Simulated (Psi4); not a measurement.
**B3LYP/def2-SVP (core potential) run of BI3 (boron triiodide)**

What is the vertical singlet–triplet gap of BI3 (boron triiodide) at B3LYP/def2-SVP (core potential)? 

The results are computed with Psi4 1.11.

2 further runs of the same task are left out: 2 set aside as unsound or not needed.

**1. Starting point**

BI3 has 4 atoms, charge 0, and is taken as a singlet. SMILES: `IB(I)I`. The shape is that of a PBE0-D4/def2-TZVP optimisation.

Bond lengths: I1–B2 2.110 Å, B2–I3 2.110 Å, B2–I4 2.110 Å. Angles: I1–B2–I3 120.0°, I1–B2–I4 120.0°, I3–B2–I4 120.0°.

**2. The energy at B3LYP/def2-SVP (core potential)**

bi3.xyz

```xyz
4
BI3
I     -1.308500    -0.295200     1.615600
B      0.013900    -0.015100    -0.005100
I      1.876800    -1.006300    -0.030300
I     -0.526500     1.256300    -1.600500
```

run.py

```python
import numpy as np
from ase.calculators.psi4 import Psi4
from ase.io import read

atoms = read('bi3.xyz')
calc = Psi4(atoms=atoms, method='b3lyp', basis='def2-SVP', memory='1600MB', num_threads=1, charge=0, multiplicity=1, label='psi4-calc')
calc.psi4.set_options({'puream': True, 'e_convergence': 1e-09, 'd_convergence': 1e-08, 'scf_type': 'pk', 'dft_radial_points': 99, 'dft_spherical_points': 590})
atoms.calc = calc

print(f'energy: {atoms.get_potential_energy():.6f} eV')
```

On the command line:

```
$ python run.py
```

psi4-calc.dat:

```text
[...]
    !!!  WARNING: ECP capability is in beta. Please check occupations closely.  !!!
[...]
  Running in c1 symmetry.
[...]
  Nuclear repulsion =  365.474936253031046
[...]
  Multiplicity = 1
[...]
  Nalpha       = 40
  Nbeta        = 40
[...]
    Number of basis functions: 92
[...]
   @RKS iter   1:  -917.98921429190602   -8.01479e+00   7.45560e-03 DIIS/ADIIS
[...]
   @RKS iter  10:  -918.28553761712726   -5.18412e-11   9.80680e-09 DIIS
[...]
    Orbital Energies [Eh]
    ---------------------
    Doubly Occupied:
       1A     -6.879133     2A     -6.858176     3A     -6.858173
       4A     -6.858171     5A     -4.882242     6A     -4.882239
       7A     -4.882237     8A     -4.873412     9A     -4.873409
      10A     -4.873407    11A     -4.870413    12A     -4.870410
      13A     -4.870408    14A     -1.931292    15A     -1.931215
      16A     -1.931212    17A     -1.928472    18A     -1.928428
      19A     -1.928425    20A     -1.926037    21A     -1.926035
      22A     -1.925924    23A     -1.918328    24A     -1.918324
      25A     -1.918323    26A     -1.918170    27A     -1.918164
      28A     -1.918162    29A     -0.753003    30A     -0.710691
      31A     -0.710688    32A     -0.474908    33A     -0.380520
      34A     -0.380518    35A     -0.336205    36A     -0.284862
[...]
  @RKS Final Energy:  -918.28553761712726
   => Energetics <=
    Nuclear Repulsion Energy =            365.4749362530310464
    One-Electron Energy =               -2316.3020348233685581
    Two-Electron Energy =                1090.1162445815184583
    DFT Exchange-Correlation Energy =     -57.5746836283082004
    Empirical Dispersion Energy =           0.0000000000000000
    VV10 Nonlocal Energy =                  0.0000000000000000
    Total Energy =                       -918.2855376171272610
[...]
 Multipole Moments:
 ------------------------------------------------------------------------------------
     Multipole            Electronic (a.u.)      Nuclear  (a.u.)        Total (a.u.)
 ------------------------------------------------------------------------------------
 L = 1.  Multiply by 2.5417464519 to convert [e a0] to [Debye]
 Dipole X            :          0.0002857           -0.0001733            0.0001123
 Dipole Y            :          0.0001376           -0.0001733           -0.0000357
 Dipole Z            :          0.0001510           -0.0001733           -0.0000223
 Magnitude           :                                                    0.0001200
[...]
```

Standard output:

```text
energy: -24987.822245 eV
```

It took 8.7 s on 1 thread of Intel Xeon Platinum 8488C (Sapphire Rapids), shared host; peak memory 0.78 GiB.

**3. The triplet: energy and gradient at UB3LYP/def2-SVP (core potential)**

bi3.inp

```
memory 1600 MB

molecule m {
  0 3
  I     -1.308500    -0.295200     1.615600
  B      0.013900    -0.015100    -0.005100
  I      1.876800    -1.006300    -0.030300
  I     -0.526500     1.256300    -1.600500
  symmetry c1
}

set basis def2-SVP
set reference uks
set puream true
set e_convergence 1e-09
set d_convergence 1e-08
set scf_type pk
set dft_radial_points 99
set dft_spherical_points 590
set maxiter 200

e_tot, wfn = gradient("b3lyp", return_wfn=True)
oeprop(wfn, "MULLIKEN_CHARGES", "MAYER_INDICES", "WIBERG_LOWDIN_INDICES", title="B3LYP")
```

On the command line:

```
$ psi4 bi3.inp bi3.out -n 1
```

bi3.out (excerpt; [...] marks lines left out):

```text
[...]
  Running in c1 symmetry.
[...]
  Nuclear repulsion =  365.474936253031046
[...]
  Multiplicity = 3
[...]
  Nalpha       = 41
  Nbeta        = 39
[...]
    Number of basis functions: 92
[...]
   @UKS iter   1:  -917.82002047321464   -7.84560e+00   7.78962e-03 ADIIS/DIIS
[...]
   @UKS iter  17:  -918.16361446294673   -2.16005e-12   4.23631e-09 DIIS
[...]
   @S^2 Observed:                2.006818111E+00
[...]
  @UKS Final Energy:  -918.16361446294673
   => Energetics <=
    Nuclear Repulsion Energy =            365.4749362530310464
    One-Electron Energy =               -2315.8914790176236238
    Two-Electron Energy =                1089.8222388280717041
    DFT Exchange-Correlation Energy =     -57.5693105264260154
    Empirical Dispersion Energy =           0.0000000000000000
    VV10 Nonlocal Energy =                  0.0000000000000000
    Total Energy =                       -918.1636144629468390
[...]
 Multipole Moments:
 ------------------------------------------------------------------------------------
     Multipole            Electronic (a.u.)      Nuclear  (a.u.)        Total (a.u.)
 ------------------------------------------------------------------------------------
 L = 1.  Multiply by 2.5417464519 to convert [e a0] to [Debye]
 Dipole X            :          0.0003204           -0.0001733            0.0001471
 Dipole Y            :          0.0001425           -0.0001733           -0.0000308
 Dipole Z            :          0.0001891           -0.0001733            0.0000158
 Magnitude           :                                                    0.0001511
[...]
  -Total Gradient:
     Atom            X                  Y                   Z
    ------   -----------------  -----------------  -----------------
       1        0.010012384675     0.002124564702    -0.012278930172
       2        0.000019160050    -0.000004512860    -0.000001602631
       3       -0.014126076934     0.007515719795     0.000189989077
       4        0.004098142066    -0.009636647771     0.012088749840
[...]
  Mulliken Charges: (a.u.)
   Center  Symbol    Alpha    Beta     Spin     Total
       1     I    12.63462 12.26194  0.37268  0.10344
       2     B     3.09614  2.21424  0.88190 -0.31037
       3     I    12.63462 12.26188  0.37274  0.10349
       4     I    12.63462 12.26194  0.37268  0.10344
   Total alpha = 41.00000, Total beta = 39.00000, Total charge =  0.00000
[...]
```

It took 30 s on 1 thread of Intel Xeon Platinum 8488C (Sapphire Rapids), shared host; peak memory 0.76 GiB.

**4. Summary of results**

Level: B3LYP/def2-SVP (core potential).

```
                                        quantity          value
                           singlet: total energy  -918.28554 Eh
                          singlet: dipole moment         0.00 D
                            singlet: HOMO energy       -7.01 eV
                            singlet: LUMO energy       -2.51 eV
                          singlet: HOMO–LUMO gap        4.50 eV
                           triplet: total energy  -918.16361 Eh
                          triplet: dipole moment         0.00 D
     triplet: HOMO energy (highest over α and β)       -3.82 eV
                                   triplet: ⟨S²⟩          2.007
               triplet: largest force on an atom     0.823 eV/Å
vertical energy of the triplet above the singlet       3.318 eV
```

At this shape the triplet lies 3.32 eV (320 kJ/mol) above the singlet. Mulliken charges (triplet) run from -0.31 on B2 to +0.10 on I3.
